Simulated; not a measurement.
# Sc3PN2: from a guess to a relaxed structure, part 3 of 3

Where does this trial cell of Sc3PN2 go when cell and atoms are let free?

DFT PBE, scalar-relativistic, plane waves, PAW. The steps go on from the part before.

## Step 6: Relaxation on the finer mesh

The end of the coarse run is made exact in the group found at a tolerance of 0.06 Å and reduced to its primitive cell.

Contents of input.yaml:

```yaml
crystal:
  lattice:
    - [3.3524040219, 0.0, 0.0]
    - [0.0, 3.3524040219, 0.0]
    - [0.0, 0.0, 8.6073676496]
  atoms:
    - { symbol: Sc, position: [0.5, 0.5, 0.0] }
    - { symbol: Sc, position: [0.0, 0.5, 0.379788737] }
    - { symbol: Sc, position: [0.5, 0.0, 0.620211263] }
    - { symbol: P, position: [0.0, 0.0, 0.0] }
    - { symbol: "N", position: [0.0, 0.5, 0.6190535736] }
    - { symbol: "N", position: [0.5, 0.0, 0.3809464264] }
basis:
  ecutwfc: 420
kpoints:
  mp_grid: { grid: [12, 12, 6] }
hamiltonian:
  xc: pbe
scf:
  occupations: { method: gaussian, width: 0.1 }
output:
  forces: true
  stress: true
  eigenvalues: true
relax:
  adjacent_minimum: "off"
  f_tol: 0.01
  max_steps: 80
  cell: { stress_tol: 0.05 }
```

Run with:

```console
> dft run input.yaml --threads 1 --pin off --max-ram 2560MiB --backend cpu --events-out ev --progress --plain --runs-dir out
```

Log:

```text
Warning: RAYON_NUM_THREADS=1 ignored (pool sized by the plan → 1); use --threads N
Engine: dft, x86_64-unknown-linux-gnu
Pseudopotentials: kind: paw
Pseudopotential: Sc, paw, valence charge 11, recommended cutoff 420 eV (normal), Sc.paw
Pseudopotential: P, paw, valence charge 5, recommended cutoff 420 eV (normal), P.paw
Pseudopotential: N, paw, valence charge 5, recommended cutoff 420 eV (normal), N.paw
Functional definition: PBE
  parameter kappa = 0.804
  parameter beta = 0.06672455060314922
  exchange = pbe_x(kappa = kappa, mu = beta*pi^2/3)
  correlation = pbe_c(beta = beta)
Crystal: 6 atoms, lattice volume = 96.735 Å³
Basis set: ecut = 420 eV, 1893 PW (Γ), exchange–correlation on 48×48×120 points (8 copies of the dense FFT grid, shifted against one another)
Bands: 30, of which v1, the nominal top of the filled ones, is band 24 counted from 1 (23 counted from 0)
Symmetry: 8 space group operations
Space group: P-4m2 (ITA 115), of the structure as read, at distance tolerance 4.6e-5 Å
k-points: 112 of 864 (time reversal used)
Non-local potential: Sc, projectors of the file, l = 0: 3, l = 1: 2, l = 2: 3, l = 3: 1
Non-local potential: P, projectors of the file, l = 0: 2, l = 1: 2, l = 2: 2
Non-local potential: N, projectors of the file, l = 0: 2, l = 1: 2, l = 2: 1
PAW form: soft (Blöchl's): semilocal exchange-correlation on the pseudo side does not see the compensation charge
PAW one-centre angular grid: Sc, 590 points (default); XC on 64 Gauss nodes
PAW one-centre angular grid: P, 110 points (default); XC on 64 Gauss nodes
PAW one-centre angular grid: N, 110 points (default); XC on 64 Gauss nodes
Initial density: superposition of atomic densities (neutral atoms: chi_scale 0, normalization atom), corrected by the library's trained network
Initial wavefunctions: pseudopotential atomic-orbital guess
Functional: x = pbe(κ = 0.804, μ = 0.2195149727645171), c = pbe(β = 0.06672455060314922)
SCF iter   1: F=—  HF=-7938.000281 eV  |F-HF|=—  |Δ(HF+E_count)|=         —  Δρ=5.11e-3  dr2=1.07e-1  ethr=1.77e-3  ⟨swp⟩=6.2  Hψ=15385  notcnv=0
preconditioner: auto → Kerker (q_TF=auto, 2.428 Å⁻¹)  [metal: Δε(μ)=0.066 eV  Ē_g=7.034 eV  σ=0.100 eV  W_gap=0.36  n_scr=26 (ndim 8)  ℏωp=18.5 eV  f_vac=0.000  D(μ)=0.51/eV (n_scr^D=2)]
SCF iter   2: F=—  HF=-7937.989163 eV  |F-HF|=—  |Δ(HF+E_count)|=   1.11e-2  Δρ=2.49e-3  dr2=4.17e-2  ethr=2.23e-4  ⟨swp⟩=2.0  Hψ=4937  notcnv=0  defer=49
SCF iter   3: F=—  HF=-7937.984759 eV  |F-HF|=—  |Δ(HF+E_count)|=   4.40e-3  Δρ=1.86e-3  dr2=2.14e-2  ethr=8.69e-5  ⟨swp⟩=2.0  Hψ=3650  notcnv=0  defer=49
SCF iter   4: F=—  HF=-7937.981391 eV  |F-HF|=—  |Δ(HF+E_count)|=   3.37e-3  Δρ=8.62e-4  dr2=4.15e-3  ethr=4.46e-5  ⟨swp⟩=2.0  Hψ=3815  notcnv=0  defer=49
SCF iter   5: F=—  HF=-7937.980486 eV  |F-HF|=—  |Δ(HF+E_count)|=   9.05e-4  Δρ=4.77e-4  dr2=5.76e-4  ethr=8.65e-6  ⟨swp⟩=2.0  Hψ=3999  notcnv=0  defer=49
SCF iter   6: F=—  HF=-7937.980391 eV  |F-HF|=—  |Δ(HF+E_count)|=   9.52e-5  Δρ=1.68e-4  dr2=6.34e-5  ethr=1.20e-6  ⟨swp⟩=2.0  Hψ=4093  notcnv=0  defer=48
SCF iter   7: F=—  HF=-7937.980306 eV  |F-HF|=—  |Δ(HF+E_count)|=   8.45e-5  Δρ=5.89e-5  dr2=7.90e-6  ethr=1.32e-7  ⟨swp⟩=2.0  Hψ=4415  notcnv=0  defer=125
SCF iter   8: F=—  HF=-7937.980306 eV  |F-HF|=—  |Δ(HF+E_count)|=   7.75e-7  Δρ=1.99e-5  dr2=6.83e-7  ethr=1.65e-8  ⟨swp⟩=2.0  Hψ=4271  notcnv=0  defer=125
SCF iter   9: F=-7937.980306 eV  HF=-7937.980306 eV  |F-HF|=1.06e-8  |Δ(HF+E_count)|=   1.17e-7  Δρ=4.88e-6  dr2=2.32e-8  ethr=2.08e-10  ⟨swp⟩=10.4  Hψ=16995  notcnv=0
SCF 1 converged in 9 iterations: F = -7937.980306 eV  dr2 = 2.32e-8
relax step   1: F+E_penalty+E_count = -7937.98030563 eV  Δ(F+E_penalty+E_count) = +0.000e0 eV  max|allowed force component| = 5.850e-2 eV/Å  Δτ_max = 0.0000 Å  P = +0.257 GPa  Ω = 96.735 Å³  (9 SCF iters, dr2 threshold 1.00e-7 eV, accepted)
Crystal: 6 atoms, lattice volume = 97.198 Å³
Basis set: ecut = 420 eV, 1909 PW (Γ), exchange–correlation on 48×48×120 points (8 copies of the dense FFT grid, shifted against one another)
Initial density: handed on by an earlier stage of this run
Initial wavefunctions: those handed on with the density
iter 1 solved again at ethr=5.48e-6 eV; its pass at ethr=3.10e-3 eV (dr2=2.63e-3 eV) is discarded
SCF iter   1: F=—  HF=-7937.977511 eV  |F-HF|=—  |Δ(HF+E_count)|=         —  Δρ=1.52e-3  dr2=2.46e-3  ethr=5.48e-6  ⟨swp⟩=2.3  Hψ=18043  notcnv=0
preconditioner: auto → Kerker (q_TF=auto, 2.426 Å⁻¹)  [metal: Δε(μ)=0.007 eV  Ē_g=6.907 eV  σ=0.100 eV  W_gap=0.04  n_scr=26 (ndim 8)  ℏωp=18.5 eV  f_vac=0.000  D(μ)=0.25/eV (n_scr^D=0)]
SCF iter   2: F=—  HF=-7937.977128 eV  |F-HF|=—  |Δ(HF+E_count)|=   3.84e-4  Δρ=7.05e-4  dr2=5.75e-4  ethr=5.13e-6  ⟨swp⟩=2.0  Hψ=4603  notcnv=0
SCF iter   3: F=—  HF=-7937.977043 eV  |F-HF|=—  |Δ(HF+E_count)|=   8.41e-5  Δρ=3.33e-4  dr2=2.33e-4  ethr=1.20e-6  ⟨swp⟩=2.0  Hψ=4237  notcnv=0
SCF iter   4: F=—  HF=-7937.977008 eV  |F-HF|=—  |Δ(HF+E_count)|=   3.55e-5  Δρ=1.03e-4  dr2=3.30e-5  ethr=4.86e-7  ⟨swp⟩=2.0  Hψ=4287  notcnv=0
SCF iter   5: F=—  HF=-7937.976969 eV  |F-HF|=—  |Δ(HF+E_count)|=   3.92e-5  Δρ=4.19e-5  dr2=5.84e-6  ethr=6.87e-8  ⟨swp⟩=2.0  Hψ=4241  notcnv=0
SCF iter   6: F=—  HF=-7937.976968 eV  |F-HF|=—  |Δ(HF+E_count)|=   6.48e-7  Δρ=1.31e-5  dr2=9.40e-7  ethr=1.22e-8  ⟨swp⟩=2.1  Hψ=4048  notcnv=0
SCF iter   7: F=-7937.976968 eV  HF=-7937.976968 eV  |F-HF|=1.28e-7  |Δ(HF+E_count)|=   1.77e-7  Δρ=6.93e-6  dr2=1.64e-7  ethr=4.86e-10  ⟨swp⟩=7.7  Hψ=13751  notcnv=0
SCF 2 converged in 7 iterations: F = -7937.976968 eV  dr2 = 1.64e-7
relax step   2: F+E_penalty+E_count = -7937.97696770 eV  Δ(F+E_penalty+E_count) = +3.338e-3 eV  max|allowed force component| = 2.014e-1 eV/Å  Δτ_max = 0.0165 Å  P = -0.179 GPa  Ω = 97.198 Å³  energy of the carried Pulay correction = -5.801e-4 eV  (7 SCF iters, dr2 threshold 2.33e-7 eV, rejected (line search))
Crystal: 6 atoms, lattice volume = 97.043 Å³
iter 1 solved again at ethr=3.28e-6 eV; its pass at ethr=3.10e-3 eV (dr2=1.57e-3 eV) is discarded
SCF iter   1: F=—  HF=-7937.980844 eV  |F-HF|=—  |Δ(HF+E_count)|=         —  Δρ=1.16e-3  dr2=1.51e-3  ethr=3.28e-6  ⟨swp⟩=2.0  Hψ=16847  notcnv=0
preconditioner: auto → Kerker (q_TF=auto, 2.426 Å⁻¹)  [metal: Δε(μ)=0.048 eV  Ē_g=6.941 eV  σ=0.100 eV  W_gap=0.26  n_scr=26 (ndim 8)  ℏωp=18.5 eV  f_vac=0.000  D(μ)=0.22/eV (n_scr^D=0)]
SCF iter   2: F=—  HF=-7937.980622 eV  |F-HF|=—  |Δ(HF+E_count)|=   2.22e-4  Δρ=5.60e-4  dr2=4.20e-4  ethr=3.16e-6  ⟨swp⟩=2.0  Hψ=4102  notcnv=0
SCF iter   3: F=—  HF=-7937.980561 eV  |F-HF|=—  |Δ(HF+E_count)|=   6.13e-5  Δρ=2.66e-4  dr2=1.70e-4  ethr=8.74e-7  ⟨swp⟩=2.0  Hψ=4266  notcnv=0
SCF iter   4: F=—  HF=-7937.980534 eV  |F-HF|=—  |Δ(HF+E_count)|=   2.61e-5  Δρ=8.67e-5  dr2=2.75e-5  ethr=3.55e-7  ⟨swp⟩=2.0  Hψ=4259  notcnv=0
SCF iter   5: F=—  HF=-7937.980463 eV  |F-HF|=—  |Δ(HF+E_count)|=   7.20e-5  Δρ=3.71e-5  dr2=5.87e-6  ethr=5.73e-8  ⟨swp⟩=2.0  Hψ=4211  notcnv=0
SCF iter   6: F=—  HF=-7937.980463 eV  |F-HF|=—  |Δ(HF+E_count)|=   4.97e-7  Δρ=1.64e-5  dr2=9.78e-7  ethr=1.22e-8  ⟨swp⟩=2.0  Hψ=4058  notcnv=0
SCF iter   7: F=—  HF=-7937.980462 eV  |F-HF|=—  |Δ(HF+E_count)|=   7.49e-7  Δρ=7.04e-6  dr2=1.51e-7  ethr=2.04e-9  ⟨swp⟩=2.0  Hψ=4219  notcnv=0
SCF iter   8: F=—  HF=-7937.980462 eV  |F-HF|=—  |Δ(HF+E_count)|=   3.26e-8  Δρ=3.28e-6  dr2=1.88e-8  ethr=3.15e-10  ⟨swp⟩=2.0  Hψ=4404  notcnv=0
SCF iter   9: F=—  HF=-7937.980462 eV  |F-HF|=—  |Δ(HF+E_count)|=  2.64e-11  Δρ=7.12e-7  dr2=6.97e-10  ethr=3.91e-11  ⟨swp⟩=2.1  Hψ=4576  notcnv=0
SCF iter  10: F=-7937.980462 eV  HF=-7937.980462 eV  |F-HF|=1.36e-11  |Δ(HF+E_count)|=  3.24e-10  Δρ=1.73e-7  dr2=3.82e-11  ethr=1.00e-12  ⟨swp⟩=5.4  Hψ=15917  notcnv=0
SCF 3 converged in 10 iterations: F = -7937.980462 eV  dr2 = 3.82e-11
relax step   3: F+E_penalty+E_count = -7937.98046222 eV  Δ(F+E_penalty+E_count) = -1.566e-4 eV  max|allowed force component| = 8.057e-3 eV/Å  Δτ_max = 0.0053 Å  P = +0.022 GPa  Ω = 97.043 Å³  energy of the carried Pulay correction = -3.862e-4 eV  (10 SCF iters, accepted)
Initial wavefunctions: pseudopotential atomic-orbital guess (no wavefunctions were taken with the density)
iter 1 solved again at ethr=1.24e-7 eV; its pass at ethr=3.10e-3 eV (dr2=5.96e-5 eV) is discarded
SCF iter   1: F=—  HF=-7937.980926 eV  |F-HF|=—  |Δ(HF+E_count)|=         —  Δρ=1.48e-5  dr2=2.73e-8  ethr=1.24e-7  ⟨swp⟩=4.1  Hψ=24189  notcnv=0
preconditioner: auto → Kerker (q_TF=auto, 2.426 Å⁻¹)  [metal: Δε(μ)=0.035 eV  Ē_g=6.933 eV  σ=0.100 eV  W_gap=0.20  n_scr=26 (ndim 8)  ℏωp=18.5 eV  f_vac=0.000  D(μ)=0.22/eV (n_scr^D=0)]
SCF iter   2: F=—  HF=-7937.980861 eV  |F-HF|=—  |Δ(HF+E_count)|=   6.50e-5  Δρ=7.65e-6  dr2=5.94e-9  ethr=5.69e-11  ⟨swp⟩=3.4  Hψ=7085  notcnv=0
SCF iter   3: F=—  HF=-7937.980861 eV  |F-HF|=—  |Δ(HF+E_count)|=   1.30e-7  Δρ=2.62e-6  dr2=7.25e-10  ethr=1.24e-11  ⟨swp⟩=2.0  Hψ=4740  notcnv=0
SCF iter   4: F=-7937.980861 eV  HF=-7937.980861 eV  |F-HF|=1.46e-11  |Δ(HF+E_count)|=   1.48e-8  Δρ=1.79e-7  dr2=3.89e-11  ethr=1.00e-12  ⟨swp⟩=6.9  Hψ=16399  notcnv=0
SCF 4 converged in 4 iterations: F = -7937.980861 eV  dr2 = 3.89e-11
relax step   4: F+E_penalty+E_count = -7937.98086138 eV  Δ(F+E_penalty+E_count) = -3.992e-4 eV  max|allowed force component| = 8.083e-3 eV/Å  Δτ_max = 0.0000 Å  P = +0.028 GPa  Ω = 97.043 Å³  stress off target by 4.47e-2 GPa  SCF on the basis re-selected at this cell (its energy is not comparable with the rows above)  (4 SCF iters)
basis re-selected at this cell: Δ(F+E_penalty+E_count) = -3.992e-4 eV, ΔP = +0.006 GPa vs the last step (what re-selecting the basis moved, of the pressure what is left beyond the Pulay correction that the steps carried, after the strain that the cell walked since its last selection, with what the two solves' SCF thresholds leave and, on support functions, any second-order correction that the steps lacked; it is no measure of the basis error at this ecutwfc). This SCF's stress stands 4.47e-2 GPa from its target on what of the cell is left free (relax.cell.stress_tol is 5.00e-2 GPa) and its largest allowed force component is 8.08e-3 eV/Å (relax.f_tol is 1.00e-2 eV/Å): within both
SCF converged after 4 iterations
Free energy (F): -7937.980861 eV
Harris-Foulkes:  -7937.980861 eV  (|F-HF|=1.46e-11)
Internal energy: -7937.979740 eV  (E = F + TS)
E sigma→0 (E₀):  -7937.980301 eV
Entropy (-TS):   -0.001122 eV (-0.187 meV/atom)
Fermi energy:    9.715532 eV
--- Per-component energies (eV) ---
  E_band       = -449.764159
  E_kinetic    = 1118.104806
  E_local      = -3344.702936  (includes V_loc(G=0)·N_el)
  E_nonlocal   = 369.533408
  E_hartree    = 1202.589905
  E_xc         = -499.261754
  E_vxc        = -606.998903  (∫ρ·V_xc dr)
  E_paw        = -3688.249235  (= ΣΔE_a)
  E_vpaw       = -390.880488  (= ΣTr[D̂ρ^β])
  E_aug_tail   = 0.000222  (compensation charges beyond the density's cutoff)
  E_ewald      = -3095.994156
  E_smearing   = -0.001122  (= −TS)
  E_closure    = -0.000000  (closes the sum)
  Σ components = -7937.980861   (vs F -7937.980861, Δ=0.00e0)
--- Forces (eV/Å), atoms counted from 1 ---
  atom   1  Sc     0.00000000     0.00000000    -0.00000000
  atom   2  Sc    -0.00000000    -0.00000000     0.00664333
  atom   3  Sc    -0.00000000    -0.00000000    -0.00664333
  atom   4  P      0.00000000     0.00000000    -0.00000000
  atom   5  N     -0.00000000    -0.00000000    -0.00808300
  atom   6  N     -0.00000000    -0.00000000     0.00808300
  max |Σ_I F_I| component: 1.38e-16 eV/Å
--- Stress (GPa, compression-positive) ---
        0.044723       0.000000       0.000000
        0.000000       0.044723       0.000000
        0.000000       0.000000      -0.005234
  P = ⅓ Tr σ = 0.0281 GPa (0.281 kbar)
--- Band table (eV; the first three rows and the last of 112) ---
  k-point 0: bands = ["-39.5444", "-39.4864", "-39.4193", "-18.4936", "-18.3235", "-18.0917", "-18.0917", "-18.0771", "-18.0385", "-18.0385", "-17.9071", "-17.9071", "-3.8149", "-3.1832", "-1.5773", "5.6283", "6.9818", "8.2063", "8.2063", "8.5796", "8.9375", "8.9375", "8.9676", "9.5853", "9.8716", "10.1852", "10.1852", "11.2510", "11.2581", "11.8189"]
  k-point 1: bands = ["-39.5444", "-39.4864", "-39.4193", "-18.4946", "-18.3218", "-18.0916", "-18.0916", "-18.0779", "-18.0386", "-18.0386", "-17.9071", "-17.9071", "-3.8111", "-3.1867", "-1.5804", "5.6902", "6.9871", "8.2061", "8.2061", "8.4147", "8.7321", "8.9354", "8.9354", "9.6644", "10.1995", "10.1995", "10.2201", "11.2461", "11.2582", "11.7537"]
  k-point 2: bands = ["-39.5443", "-39.4865", "-39.4193", "-18.4964", "-18.3183", "-18.0915", "-18.0915", "-18.0795", "-18.0388", "-18.0388", "-17.9070", "-17.9070", "-3.8033", "-3.1937", "-1.5864", "5.8316", "7.0133", "7.9320", "8.2063", "8.2063", "8.6968", "8.9312", "8.9312", "9.6925", "10.2295", "10.2295", "10.7296", "11.2584", "11.2715", "11.6447"]
  k-point 111: bands = ["-39.5078", "-39.4226", "-39.4226", "-18.4513", "-18.2918", "-18.2918", "-18.2347", "-18.2134", "-18.1649", "-18.1649", "-18.0390", "-18.0161", "-3.0238", "-3.0238", "-0.1569", "6.3523", "6.3807", "6.8026", "6.8026", "7.6155", "7.8255", "8.1796", "8.1796", "8.5990", "9.7969", "9.7969", "10.5203", "11.5424", "11.5940", "13.2457"]
--- Relaxed structure (3 steps of the walk, 2 accepted, 1 SCFs on fresh bases) ---
  F+E_penalty+E_count = -7937.98086138 eV   max|allowed force component| = 8.083e-3 eV/Å   (the final SCF, on the basis selected at the relaxed cell)
  cell:  # Å, volume = 97.0430 Å³
    - [3.3543661286629405, 0.0, 9.001518798183562e-33]
    - [0.0, 3.3543661286629405, 0.0]
    - [2.311158833917621e-32, 0.0, 8.624688137253376]
  atoms:
    - { symbol: Sc, position: [0.5, 0.5, 0.0] }
    - { symbol: Sc, position: [8.61738292195328e-34, 0.5, 0.37967697216118423] }
    - { symbol: Sc, position: [0.5, 0.0, 0.6203230278388157] }
    - { symbol: P, position: [-5.1704297531719655e-34, 0.0, -6.588873714519077e-83] }
    - { symbol: N, position: [-5.74492194796884e-35, 0.5, 0.6184400581425231] }
    - { symbol: N, position: [0.5, 0.0, 0.38155994185747694] }
```

Run time: 2.5 min. Hardware: 1 thread of Intel Xeon at 2.70GHz, shared host; peak memory 0.56 GiB.

Step by step:

```csv
step,energy from step 1 (eV/cell),largest force component (eV/Å),pressure (GPa),volume (Å³)
1,0.0000,0.0585,0.26,96.73
2,0.0033,0.2014,-0.18,97.20
3,-0.0002,0.0081,0.02,97.04
4,-0.0006,0.0081,0.03,97.04
```

Step 1 is the start. Step 4 repeats the geometry before it on a plane-wave basis chosen anew for that cell, so its energy need not be comparable with the rows above. Step 2 was tried and not accepted.

|  | before | after | change |
| --- | --- | --- | --- |
| a (Å) | 3.352 | 3.354 | +0.1 % |
| b (Å) | 3.352 | 3.354 | +0.1 % |
| c (Å) | 8.607 | 8.625 | +0.2 % |
| volume (Å³/atom) | 16.12 | 16.17 | +0.3 % |
| shortest distance (Å) | 2.059 | 2.059 | 0.0 % |
| space group (0.01 Å) | P-4m2 | P-4m2 | same |

Forces and stress were held to the start's 8 operations: a distortion of lower symmetry was not tested.

## Step 7: Outcome

The summary covers parts 1 to 3. Changes of volume or cell count from the first structure of part 1.

| quantity | value |
| --- | --- |
| symmetry at the end (tolerance 0.05 Å) | space group P-4m2 (No. 115) |
| conventional cell | a = 3.354 Å, b = 3.354 Å, c = 8.625 Å, α = 90.00°, β = 90.00°, γ = 90.00° |
| volume | 16.17 Å³/atom |
| energy over the elements (uncorrected; H, N, O, F and Cl as molecules), black P | -1.14 eV/atom |
| gap on the mesh | 0.04 eV |

**Reading.** The space group P-4m2 (No. 115) is kept, and the volume per atom grows by 8.9 % from the first guess. It lies below the elements, which doesn't yet make it stable: competing phases were not computed in this session. No finished test with a distortion of lower symmetry is shown, so the end may be a saddle point. Other magnetic orders were not searched.

